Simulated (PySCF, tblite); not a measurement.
# C₄H₉BNO₂ radical: geometry, infrared bands and EPR parameters

What infrared bands and EPR parameters should C₄H₉BNO₂ radical (`C=C(C[N]C)B(O)O`) show?

Computed with tblite 0.8.0 and PySCF 2.14.0, with density-fitted response routines of our own, on a single molecule in the gas phase. Atoms count from 0, in the outputs and in this text.

### 1 The molecule as given

17 atoms, charge 0, multiplicity 2; geometry from: force field or distance geometry start.

Bonds of the start (Å): C0–C1 1.35, C1–C2 1.49, C2–N3 1.45, N3–C4 1.45, C1–B5 1.55, B5–O6 1.46, B5–O7 1.45, C0–H8 1.09, C0–H9 1.06, C2–H10 1.12, C2–H11 1.11, C4–H12 1.10, C4–H13 1.12, C4–H14 1.12, O6–H15 0.99, O7–H16 0.98.

### 2 Geometry optimisation with GFN2-xTB

The job: settings as JSON, then the geometry in Å.

```
{"job": {"kind": "relax", "xc": "GFN2-xTB", "basis": "xTB"}, "charge": 0, "multiplicity": 2}
C     -1.205100    -0.595700     1.607200
C     -0.748600    -0.249300     0.385700
C      0.731900    -0.227300     0.243100
N      1.270600     1.061400    -0.149400
C      2.639500     0.852000    -0.566200
B     -1.750700     0.079900    -0.753800
O     -2.948000     0.797800    -0.327700
O     -1.909800    -0.943200    -1.774300
H     -2.267400    -0.648200     1.829100
H     -0.526700    -0.819800     2.386300
H      1.253800    -0.508800     1.187900
H      0.983200    -1.008700    -0.502600
H      3.341300     1.531400    -0.051800
H      2.738000     0.977600    -1.671900
H      2.943400    -0.184400    -0.279600
H     -2.765300     1.753000    -0.135200
H     -1.787100    -1.855600    -1.436900
```

Started as:

```console
> OMP_NUM_THREADS=1 python probes_run.py task.json out
```

The driver reads the jobs from task.json and runs them one after another.

Log:

```text
step      E/eV     max force
  0    -689.93163    3.508
  1    -690.34418    2.111
  2    -690.60589    1.841
  3    -690.73034    1.463
  4    -690.88773    1.316
  5    -690.93752    1.080
  6    -691.04574    0.574
  7    -691.07892    0.465
  8    -691.11663    0.494
  9    -691.13418    0.422
 10    -691.14973    0.486
 11    -691.16595    0.285
 12    -691.17931    0.209
 13    -691.18399    0.190
 14    -691.19104    0.174
 15    -691.19717    0.209
 16    -691.20403    0.190
 17    -691.21100    0.237
 18    -691.21984    0.275
 19    -691.23061    0.262
 20    -691.24172    0.270
 21    -691.25048    0.252
 22    -691.25705    0.245
 23    -691.26242    0.204
 24    -691.26657    0.159
 25    -691.27076    0.168
 26    -691.27462    0.141
 27    -691.27833    0.151
 28    -691.28185    0.150
 29    -691.28503    0.129
 30    -691.28736    0.098
 31    -691.28870    0.087
 32    -691.28960    0.086
 33    -691.29052    0.077
 34    -691.29135    0.063
 35    -691.29191    0.046
 36    -691.29221    0.034
 37    -691.29242    0.030
 38    -691.29260    0.028
 39    -691.29274    0.027
 40    -691.29283    0.021
 41    -691.29291    0.020
 42    -691.29300    0.024
 43    -691.29309    0.023
 44    -691.29317    0.021
 45    -691.29322    0.015
 46    -691.29326    0.014
 47    -691.29330    0.013
 48    -691.29334    0.012
 49    -691.29336    0.012
 50    -691.29339    0.012
 51    -691.29342    0.011
 52    -691.29346    0.014
 53    -691.29350    0.018
 54    -691.29354    0.022
 55    -691.29358    0.023
 56    -691.29363    0.021
 57    -691.29370    0.023
 58    -691.29380    0.029
 59    -691.29393    0.027
 60    -691.29404    0.027
 61    -691.29411    0.021
 62    -691.29418    0.018
 63    -691.29426    0.024
 64    -691.29438    0.021
 65    -691.29454    0.029
 66    -691.29475    0.038
 67    -691.29502    0.043
 68    -691.29541    0.070
 69    -691.29592    0.062
 70    -691.29634    0.102
 71    -691.29653    0.063
 72    -691.29692    0.039
 73    -691.29719    0.058
 74    -691.29759    0.063
 75    -691.29820    0.077
 76    -691.29924    0.099
 77    -691.30073    0.098
 78    -691.30259    0.164
 79    -691.30414    0.253
 80    -691.28486    0.981
 81    -691.30794    0.154
 82    -691.31109    0.187
 83    -691.31896    0.749
 84    -691.32796    0.199
 85    -691.34083    0.223
 86    -691.34356    0.996
 87    -691.36347    0.375
 88    -691.37579    0.244
 89    -691.37686    0.948
 90    -691.39288    0.575
 91    -691.39882    0.194
 92    -691.40394    0.291
 93    -691.40575    0.525
 94    -691.41239    0.244
 95    -691.41799    0.147
 96    -691.42961    0.248
 97    -691.44045    0.362
 98    -691.45439    0.388
 99    -691.47394    0.424
100    -691.49596    0.734
101    -691.49272    0.674
102    -691.52413    0.348
103    -691.53212    0.382
104    -691.54211    0.341
105    -691.54692    0.208
106    -691.55119    0.180
107    -691.55565    0.203
108    -691.55810    0.147
109    -691.56000    0.197
110    -691.56164    0.124
111    -691.56325    0.076
112    -691.56402    0.070
113    -691.56485    0.058
114    -691.56534    0.048
115    -691.56572    0.049
116    -691.56599    0.038
117    -691.56620    0.039
118    -691.56641    0.040
119    -691.56669    0.037
120    -691.56702    0.055
121    -691.56734    0.057
122    -691.56762    0.047
123    -691.56786    0.033
124    -691.56812    0.041
125    -691.56842    0.049
126    -691.56879    0.059
127    -691.56931    0.075
128    -691.57018    0.103
129    -691.57162    0.141
130    -691.57352    0.164
131    -691.57553    0.155
132    -691.57737    0.105
133    -691.57920    0.153
134    -691.58112    0.128
135    -691.58383    0.238
136    -691.58654    0.165
137    -691.58833    0.080
138    -691.58938    0.190
139    -691.59050    0.087
140    -691.59134    0.092
141    -691.59218    0.071
142    -691.59279    0.053
143    -691.59322    0.072
144    -691.59357    0.059
145    -691.59385    0.039
146    -691.59414    0.047
147    -691.59448    0.044
148    -691.59488    0.037
149    -691.59531    0.039
150    -691.59563    0.036
151    -691.59591    0.038
152    -691.59620    0.042
153    -691.59657    0.043
154    -691.59696    0.051
155    -691.59708    0.075
156    -691.59749    0.048
157    -691.59776    0.044
158    -691.59837    0.057
159    -691.59885    0.068
160    -691.59949    0.068
161    -691.59997    0.054
162    -691.60072    0.061
163    -691.60113    0.050
164    -691.60160    0.049
165    -691.60197    0.043
166    -691.60234    0.040
167    -691.60273    0.044
168    -691.60314    0.050
169    -691.60358    0.058
170    -691.60420    0.060
171    -691.60513    0.071
172    -691.60627    0.071
173    -691.60721    0.065
174    -691.60791    0.071
175    -691.60839    0.070
176    -691.60863    0.061
177    -691.60885    0.053
178    -691.60907    0.048
179    -691.60939    0.050
180    -691.60966    0.076
181    -691.61010    0.050
182    -691.61047    0.034
183    -691.61063    0.019
184    -691.61070    0.013
185    -691.61075    0.010
186    -691.61076    0.010
187    -691.61077    0.009
```

Along the way: (not every step is listed)

| step | energy from step 0 (eV) | largest force (eV/Å) |
| --- | --- | --- |
| 0 | 0.0000 | 3.5078 |
| 1 | -0.4126 | 2.1111 |
| 2 | -0.6743 | 1.8412 |
| 3 | -0.7987 | 1.4628 |
| 4 | -0.9561 | 1.3161 |
| 5 | -1.0059 | 1.0796 |
| 6 | -1.1141 | 0.5741 |
| 7 | -1.1473 | 0.4648 |
| 8 | -1.1850 | 0.4937 |
| 25 | -1.3391 | 0.1680 |
| 42 | -1.3614 | 0.0243 |
| 59 | -1.3623 | 0.0271 |
| 76 | -1.3676 | 0.0992 |
| 93 | -1.4741 | 0.5247 |
| 110 | -1.6300 | 0.1237 |
| 127 | -1.6377 | 0.0755 |
| 144 | -1.6619 | 0.0586 |
| 161 | -1.6683 | 0.0541 |
| 178 | -1.6774 | 0.0480 |
| 182 | -1.6788 | 0.0340 |
| 183 | -1.6790 | 0.0188 |
| 184 | -1.6791 | 0.0134 |
| 185 | -1.6791 | 0.0102 |
| 186 | -1.6791 | 0.0103 |
| 187 | -1.6791 | 0.0092 |

Distances of close pairs at the start and the end, largest changes first:

| bond | before (Å) | after (Å) | change (Å) |
| --- | --- | --- | --- |
| B5–O7 | 1.454 | 1.338 | -0.116 |
| B5–O6 | 1.460 | 1.354 | -0.106 |
| C1–B5 | 1.553 | 1.605 | +0.053 |
| C1–C2 | 1.488 | 1.538 | +0.051 |
| C2–N3 | 1.451 | 1.408 | -0.043 |
| N3–C4 | 1.446 | 1.410 | -0.036 |
| O6–H15 | 0.991 | 0.955 | -0.036 |
| C4–H13 | 1.117 | 1.091 | -0.027 |

The final coordinates are the input of the step that follows.

### 3 Vibrational analysis with GFN2-xTB

The job: settings as JSON, then the geometry in Å.

```
{"job": {"kind": "ir", "xc": "GFN2-xTB", "basis": "xTB"}, "charge": 0, "multiplicity": 2}
C     -0.870285     0.047623     1.797939
C     -0.671013    -0.276586     0.529186
C      0.598459    -1.043799     0.121599
N      1.244630    -0.416722    -0.960878
C      2.137334     0.625518    -0.636855
B     -1.630731     0.132514    -0.690942
O     -2.939409     0.419710    -0.498802
O     -1.131460     0.210814    -1.929650
H     -1.750243     0.591135     2.107803
H     -0.179833    -0.201283     2.590472
H      1.241751    -1.139750     1.011208
H      0.273817    -2.036385    -0.213841
H      1.577321     1.552452    -0.438336
H      2.785823     0.809111    -1.494263
H      2.740239     0.421965     0.259944
H     -3.251183     0.346039     0.401359
H     -0.182214    -0.030327    -1.965853
```

Log:

```text
mode    cm-1     km/mol
  1      42.7      4.73
  2      55.6      3.27
  3      65.4      3.27
  4      93.9      2.25
  5     215.8      4.50
  6     251.6     10.55
  7     308.0     20.23
  8     327.7     20.00
  9     435.9      5.35
 10     442.8      0.85
 11     505.5     16.11
 12     510.3     86.30
 13     609.5     31.88
 14     668.4      3.32
 15     679.0      5.13
 16     786.1    172.86
 17     892.0      8.49
 18     909.3     32.29
 19     943.1     78.47
 20     952.3    140.86
 21    1002.2     13.88
 22    1009.8      3.73
 23    1020.7    119.38
 24    1097.7      9.24
 25    1118.4     83.84
 26    1207.6    140.53
 27    1227.4    424.68
 28    1241.6     26.72
 29    1271.3     21.82
 30    1341.9    268.45
 31    1375.5      7.74
 32    1414.1      6.22
 33    1439.8      5.33
 34    1444.4     17.24
 35    1462.9      3.60
 36    1675.3     33.79
 37    2825.9     62.96
 38    2837.7     17.45
 39    2874.3     49.25
 40    2909.8     28.92
 41    2996.0     20.20
 42    3063.4     28.64
 43    3078.0     33.39
 44    3114.6    156.13
 45    3646.5     14.63
```

Which atoms move in the most intense modes:

| cm⁻¹ | km/mol | atoms |
| --- | --- | --- |
| 510 | 86.3 | H15 89 % |
| 786 | 172.9 | H16 90 % |
| 952 | 140.9 | H15 68 % |
| 1021 | 119.4 | H16 56 %, O6 14 %, B5 11 % |
| 1208 | 140.5 | N3 26 %, C2 19 %, B5 12 % |
| 1227 | 424.7 | B5 32 %, N3 11 % |
| 1342 | 268.4 | B5 72 %, O7 15 % |
| 3115 | 156.1 | H16 94 % |

### 4 g tensor and hyperfine couplings: B3LYP/pcH-1

Same as in step 3 but for these lines:

```diff
@@ -1,2 +1,2 @@
-{"job": {"kind": "ir", "xc": "GFN2-xTB", "basis": "xTB"}, "charge": 0, "multiplicity": 2}
+{"job": {"kind": "epr", "basis": "pcH-1"}, "charge": 0, "multiplicity": 2}
 C     -0.870285     0.047623     1.797939
```

Method: UKS B3LYP, pcH-1 on B C H N O, non-relativistic, mean-field spin-orbit, GIAO.

Log:

```text
UKS, coarse grid
  cycle   1  E = -387.77366143  |g| = 7.16e-01
  cycle   2  E = -387.47967538  |g| = 1.15e+00
  cycle   3  E = -387.95351041  |g| = 1.37e-01
  cycle   4  E = -387.96078715  |g| = 5.77e-02
  cycle   5  E = -387.96200938  |g| = 2.09e-02
  cycle   6  E = -387.96217076  |g| = 5.61e-03
  cycle   7  E = -387.96218848  |g| = 1.84e-03
  cycle   8  E = -387.96219075  |g| = 9.28e-04
UKS, final grid
  cycle   1  E = -387.96220086  |g| = 1.37e-03
  cycle   2  E = -387.96219921  |g| = 2.37e-03
  cycle   3  E = -387.96220181  |g| = 2.07e-04
  cycle   4  E = -387.96220184  |g| = 9.52e-05
  cycle   5  E = -387.96220187  |g| = 5.49e-05
  cycle   6  E = -387.96220187  |g| = 1.40e-05
E = -387.96220187 Eh   <S^2> = 0.7540 (exact 0.7500)
g shifts (ppm)      1          2          3
  rmc          -216       -216       -216
  gc             -6         33         40
  oz_so          59       1827       4833
  total        -164       1644       4657
hyperfine (MHz)  atom isotope    a_iso     a_fc   dipolar eigenvalues
    0   13C       0.18       0.18     -1.95     -0.78      2.72
    1   13C      56.22      56.22     -9.20     -7.36     16.55
    2   13C     -31.83     -31.83     -4.29     -0.33      4.62
    3   14N      38.99      38.99    -41.34    -41.09     82.44
    4   13C     -32.58     -32.58     -4.04     -0.38      4.41
    5   11B      -3.10      -3.10     -1.28     -0.34      1.62
    6   17O      -1.42      -1.42     -0.85      0.36      0.49
    7   17O       0.07       0.07     -9.02      4.31      4.71
    8    1H      13.25      13.25     -1.57     -0.72      2.29
    9    1H       4.60       4.60     -1.74     -1.28      3.02
   10    1H      36.13      36.13     -5.02     -4.61      9.64
   11    1H      45.09      45.09     -5.78     -5.46     11.24
   12    1H     186.74     186.74     -6.35     -2.88      9.24
   13    1H      31.37      31.37     -5.63     -5.42     11.04
   14    1H      51.00      51.00     -5.22     -4.60      9.82
   15    1H      -0.28      -0.28     -1.04     -0.69      1.74
   16    1H      -9.89      -9.89    -14.45    -10.70     25.15
```

It took 75 s on 1 thread of Intel Xeon Platinum 8488C, shared host; peak memory 0.97 GiB.

Principal g values 2.00216, 2.00396, 2.00698; g(iso) = 2.00436, against 2.00232 for a free electron.

Hyperfine couplings; where a row names several nuclei, a(iso) is their mean (it holds for fast rotation or exchange) and the dipolar term the largest among them:

| nuclei | isotope | a(iso) (MHz) | a(iso) (G, at g = 2.0023) | largest dipolar term (MHz) |
| --- | --- | --- | --- | --- |
| H12, H13, H14 | 1H | 89.7 | 32.0 | 11.0 |
| C1 | 13C | 56.2 | 20.1 | 16.6 |
| H10, H11 | 1H | 40.6 | 14.5 | 11.2 |
| N3 | 14N | 39.0 | 13.9 | 82.4 |
| C4 | 13C | -32.6 | -11.6 | 4.4 |
| C2 | 13C | -31.8 | -11.4 | 4.6 |
| H8 | 1H | 13.2 | 4.7 | 2.3 |
| H15, H16 | 1H | -5.1 | -1.8 | 25.2 |
| H9 | 1H | 4.6 | 1.6 | 3.0 |
| B5 | 11B | -3.1 | -1.1 | 1.6 |
| O6, O7 | 17O | -0.7 | -0.2 | -9.0 |
| C0 | 13C | 0.2 | 0.1 | 2.7 |

Mulliken spin populations:

C0 -0.01; C1 0.08; C2 -0.06; N3 0.87; C4 -0.06; B5 0.00; O6 0.00; O7 0.02; H8 0.01; H9 0.00; H10 0.02; H11 0.02; H12 0.08; H13 0.01; H14 0.02; H15 0.00; H16 -0.01

In first order the couplings over 0.8 MHz of 1H, 14N, 11B give 1728 distinct lines over 166.1 G, if the averaged nuclei exchange fast; the same motion can average rows kept apart here too.

The fields below are evaluated on a grid from the run's orbitals.

ELF in a plane through or near 7 of the atoms.

Ten even steps from '0' (0.00) to '9' (1.00):
```
0000000000000000000000000000
0000000000000000000000000000
0000000000000000000000000000
0000000000000245520000000000
0000000000001578830023100000
0000000000004688830267410000
0000377100104678833788610000
0001899711211246317538510000
0002999955541014305789840000
0000478715730147972169871000
0000015744410354541004520000
0000049997100258864520000000
0000079995000026147995000000
0000038981000037637885000000
0000000100000399984221000000
0000000000000499992000000000
0000000000000169961000000000
0000000000000000000000000000
0000000000000000000000000000
0000000000000000000000000000
```
The map spans 11.7 Å across and 10.1 Å up, centred on the molecule. Atoms in the plane (x, y in Å): C0 (1.3, -1.5), C4 (-2.2, 0.1), B5 (1.4, 1.1), O6 (2.7, 1.3), H9 (0.9, -2.4), H14 (-2.6, -0.9), H15 (3.2, 0.6).

On the surface of density 0.002 e/bohr³ the electrostatic potential runs from -1.96 V near O7 to 2.06 V near H15.

The spin density lies nearest to N3 68 %; H12 7 %; C1 6 %.

### 5 Summary of results

```
                                                                  quantity                          value
                                 strongest single infrared mode (GFN2-xTB)          1227 cm⁻¹, 425 km/mol
                                              zero-point energy (GFN2-xTB)                  82.0 kcal/mol
                                                            g(iso) (B3LYP)                        2.00436
                                                                      ⟨S²⟩             0.754 (exact 0.75)
                                        largest a(iso) (averaged by class)  1H on H12, H13, H14, 89.7 MHz
potential on the surface of density 0.002 e/bohr³, 1st and 99th percentile             -1.96 V and 2.06 V
```

What this shows: The optimisation took 187 steps and gained 1.679 eV; among the close pairs (by a distance rule), B5–O7 changed most, from 1.454 to 1.338 Å. All 45 modes are real, so the xTB geometry is a minimum. The strongest single mode, at 1227 cm⁻¹, is spread over many atoms; the largest shares are those of B5, N3. GFN2-xTB is a fitted tight-binding method: band positions and strengths are rough. Its intensities can rank the bands wrongly. Most of the unpaired spin sits on N3 (0.87 e). The isotropic g lies 2.0 ppt above the free-electron value. These values are for one conformer; the search (at its own cheap level) found 2 more, at 1.17, 3.23 kcal/mol, and measured spectra average over such forms.
